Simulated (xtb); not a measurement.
# CrN2H4O2 (Cr(NH)2(OH)2) at 3 levels

Wanted: a comparison of 3 runs (GFN-FF, GFN2-xTB, GFN1-xTB) of CrN2H4O2 (Cr(NH)2(OH)2). 

The calculation is run with xtb 6.7.1.

6 further runs of the same task are left out: 6 set aside as unsound or not needed.

### 1 The structure to begin with

CrN2H4O2: 9 atoms, total charge 0, spin state singlet. As SMILES, `[NH]=[Cr](=[NH])([OH])[OH]`. The shape comes from GFN2-xTB, which is rough for such elements, and wasn't checked as a minimum. This is one conformer, not always the lowest.

Bond lengths: Cr1–N2 1.639 Å, Cr1–N4 1.639 Å, Cr1–O6 1.722 Å, Cr1–O8 1.722 Å, N2–H3 1.009 Å, N4–H5 1.009 Å, O6–H7 0.957 Å, O8–H9 0.956 Å. Angles: N2–Cr1–N4 109.5°, N2–Cr1–O6 108.5°, N2–Cr1–O8 108.5°, N4–Cr1–O6 108.5°, N4–Cr1–O8 108.5°, O6–Cr1–O8 113.3°, Cr1–N2–H3 169.1°, Cr1–N4–H5 169.3°, Cr1–O6–H7 166.4°, Cr1–O8–H9 166.7°.

### 2 Energy and forces at GFN-FF (run 1)

File start.xyz:

```xyz
9
Cr(NH)2(OH)2
Cr    -0.06723    -0.03268    -0.04763
N     -0.04962     0.15091     1.58146
H      0.13880     0.32996     2.55691
N      1.36165     0.47524    -0.67018
H      2.28497     0.82799    -0.87517
O     -1.32552     0.94902    -0.69479
H     -1.91984     1.65826    -0.93794
O     -0.25720    -1.70609    -0.40695
H     -0.16600    -2.65260    -0.50570
```

On the command line:

```sh
$ xtb start.xyz --gfnff --chrg 0 --grad -P 1 > xtb.out 2> xtb.err
```

Output:

```text
* xtb version 6.7.1
[...]
         ::                     SUMMARY                     ::
         :::::::::::::::::::::::::::::::::::::::::::::::::::::
         :: total energy              -1.165553463972 Eh    ::
         :: gradient norm              0.062935569536 Eh/a0 ::
         ::.................................................::
         :: bond energy               -0.975344825513 Eh    ::
         :: angle energy               0.000464238065 Eh    ::
         :: torsion energy             0.000898826782 Eh    ::
         :: repulsion energy           0.057666026400 Eh    ::
         :: electrostat energy        -0.245871144372 Eh    ::
         :: dispersion energy         -0.003614074505 Eh    ::
         :: HB energy                  0.000000000000 Eh    ::
         :: XB energy                  0.000000000000 Eh    ::
         :: bonded atm energy          0.000247489171 Eh    ::
         :: external energy            0.000000000000 Eh    ::
         :: add. restraining           0.000000000000 Eh    ::
         :: total charge               0.000000000000 e     ::
[...]
molecular dipole:
                 x           y           z       tot (Debye)
 q only:        0.192       0.093       0.142       0.652
           -------------------------------------------------
          | TOTAL ENERGY               -1.165553463972 Eh   |
          | GRADIENT NORM               0.062935569536 Eh/α |
           -------------------------------------------------
########################################################################
[WARNING] Runtime exception occurred
-1- gfnff_setup: Could not read topology file.
########################################################################
[...]
```

Standard error:

```text
normal termination of xtb
```

Run time: 0.017 s. Hardware: 1 thread of Intel Xeon 6975P-C (Granite Rapids), shared host.

### 3 Energy and gradient at GFN2-xTB (run 2)

File mol.xyz:

```xyz
9

Cr    -0.06723    -0.03268    -0.04763
N     -0.04962     0.15091     1.58146
H      0.13880     0.32996     2.55691
N      1.36165     0.47524    -0.67018
H      2.28497     0.82799    -0.87517
O     -1.32552     0.94902    -0.69479
H     -1.91984     1.65826    -0.93794
O     -0.25720    -1.70609    -0.40695
H     -0.16600    -2.65260    -0.50570
```

On the command line:

```sh
$ xtb mol.xyz --gfn 2 --json --grad > mol.out 2> xtb.err
```

Output, shortened:

```text
* xtb version 6.7.1
[...]
          :  # basis functions                  30          :
[...]
          :  # electrons                        32          :
[...]
          :  Hamiltonian                  GFN2-xTB          :
[...]
          :  net charge                          0          :
          :  unpaired electrons                  0          :
[...]
   *** convergence criteria satisfied after 19 iterations ***
[...]
         ::                     SUMMARY                     ::
         :::::::::::::::::::::::::::::::::::::::::::::::::::::
         :: total energy             -17.999826430652 Eh    ::
         :: gradient norm              0.000838540972 Eh/a0 ::
         :: HOMO-LUMO gap              2.662510345894 eV    ::
         ::.................................................::
         :: SCC energy               -18.149200282458 Eh    ::
         :: -> isotropic ES            0.101178068900 Eh    ::
         :: -> anisotropic ES          0.010545508129 Eh    ::
         :: -> anisotropic XC          0.010016650987 Eh    ::
         :: -> dispersion             -0.004572010442 Eh    ::
         :: repulsion energy           0.149373851806 Eh    ::
         :: add. restraining           0.000000000000 Eh    ::
         :: total charge               0.000000000000 e     ::
         :::::::::::::::::::::::::::::::::::::::::::::::::::::
[...]
        16        2.0000           -0.3613749              -9.8335 (HOMO)
        17                         -0.2635294              -7.1710 (LUMO)
[...]
molecular dipole:
                 x           y           z       tot (Debye)
 q only:       -0.048      -0.021      -0.030
   full:       -0.716      -0.341      -0.494       2.375
molecular quadrupole (traceless):
[...]
          | TOTAL ENERGY              -17.999826430652 Eh   |
          | GRADIENT NORM               0.000838540972 Eh/α |
          | HOMO-LUMO GAP               2.662510345894 eV   |
           -------------------------------------------------
[...]
```

Standard error:

```text
normal termination of xtb
```

Run time: 0.029 s. Hardware: 1 thread of Intel Xeon 6975P-C (Granite Rapids), shared host.

### 4 Energy and gradient at GFN1-xTB (run 3)

File .CHRG:

```
0
```

File .UHF:

```
0
```

File coord:

```
$coord
     -0.127046287359     -0.061756249753     -0.090007655316  cr
     -0.093768210304      0.285178569467      2.988526277051  n
      0.262293986098      0.623534032082      4.831859625317  h
      2.573145577597      0.898073443467     -1.266456654202  n
      4.317967502986      1.564674333929     -1.653831612489  h
     -2.504869772714      1.793387886792     -1.312962814129  o
     -3.627971803102      3.133657243422     -1.772449721331  h
     -0.486037559254     -3.224042843963     -0.769024046416  o
     -0.313694536688     -5.012687518182     -0.955634501223  h
$end
```

On the command line:

```sh
$ xtb --gfn 1 --grad --json --parallel 1 -- coord | tee xtb.out
```

Output:

```text
* xtb version 6.7.1
[...]
          :  # basis functions                  34          :
[...]
          :  # electrons                        32          :
[...]
          :  Hamiltonian                  GFN1-xTB          :
[...]
          :  net charge                          0          :
          :  unpaired electrons                  0          :
[...]
   *** convergence criteria satisfied after 29 iterations ***
[...]
         ::                     SUMMARY                     ::
         :::::::::::::::::::::::::::::::::::::::::::::::::::::
         :: total energy             -19.767154924265 Eh    ::
         :: gradient norm              0.034633629472 Eh/a0 ::
         :: HOMO-LUMO gap              2.380013002447 eV    ::
         ::.................................................::
         :: SCC energy               -19.921529691484 Eh    ::
         :: -> electrostatic           0.179150872906 Eh    ::
         :: repulsion energy           0.157215458063 Eh    ::
         :: dispersion energy         -0.002840690844 Eh    ::
         :: halogen bond corr.         0.000000000000 Eh    ::
         :: add. restraining           0.000000000000 Eh    ::
         :: total charge              -0.000000000000 e     ::
         :::::::::::::::::::::::::::::::::::::::::::::::::::::
[...]
        16        2.0000           -0.4333486             -11.7920 (HOMO)
        17                         -0.3458847              -9.4120 (LUMO)
[...]
     #   Z sym  total        # sym  WBO       # sym  WBO       # sym  WBO
 ---------------------------------------------------------------------------
     1  24 cr   6.921 --     2 n    2.234     4 n    2.234     6 o    1.149
                             8 o    1.148
     2   7 n    3.389 --     1 cr   2.234     3 h    0.853     4 n    0.125
     3   1 h    0.933 --     2 n    0.853
     4   7 n    3.389 --     1 cr   2.234     5 h    0.853     2 n    0.125
     5   1 h    0.933 --     4 n    0.853
     6   8 o    2.168 --     1 cr   1.149     7 h    0.812
     7   1 h    0.853 --     6 o    0.812
     8   8 o    2.168 --     1 cr   1.148     9 h    0.811
     9   1 h    0.853 --     8 o    0.811
 ---------------------------------------------------------------------------
[...]
          | TOTAL ENERGY              -19.767154924265 Eh   |
          | GRADIENT NORM               0.034633629472 Eh/α |
          | HOMO-LUMO GAP               2.380013002447 eV   |
           -------------------------------------------------
[...]
```

Standard error:

```text
normal termination of xtb
```

It took 0.029 s on 1 thread of Intel Xeon 6975P-C (Granite Rapids), shared host.

### 5 The series

```
run     level  energy (Eh)  dipole moment (D)  dispersion energy (kJ/mol)  largest force (eV/Å)  wall time
  1    GFN-FF    -1.165553               0.65                       -9.49                 1.678    0.017 s
  2  GFN2-xTB   -17.999826               2.38                      -12.00                 0.031    0.029 s
  3  GFN1-xTB   -19.767155               0.45                       -7.46                 0.894    0.029 s
```

### 6 What came out

| quantity | value |
| --- | --- |
| run 3: total energy | -19.76715 Eh |
| run 3: dipole moment | 0.45 D |
| run 3: HOMO energy | -11.79 eV |
| run 3: LUMO energy | -9.41 eV |
| run 3: HOMO–LUMO gap | 2.38 eV |
| run 3: dispersion energy | -7.46 kJ/mol |
| run 3: largest force on an atom | 0.894 eV/Å |

**Reading.** The dipole moment (its size) runs from 0.45 D (GFN1-xTB) to 2.38 D (GFN2-xTB). The two dipoles point in opposite directions. Force-field and semi-empirical energies have zeros of their own, so their totals don't compare. All runs together took 0.075 s, the longest 0.029 s.
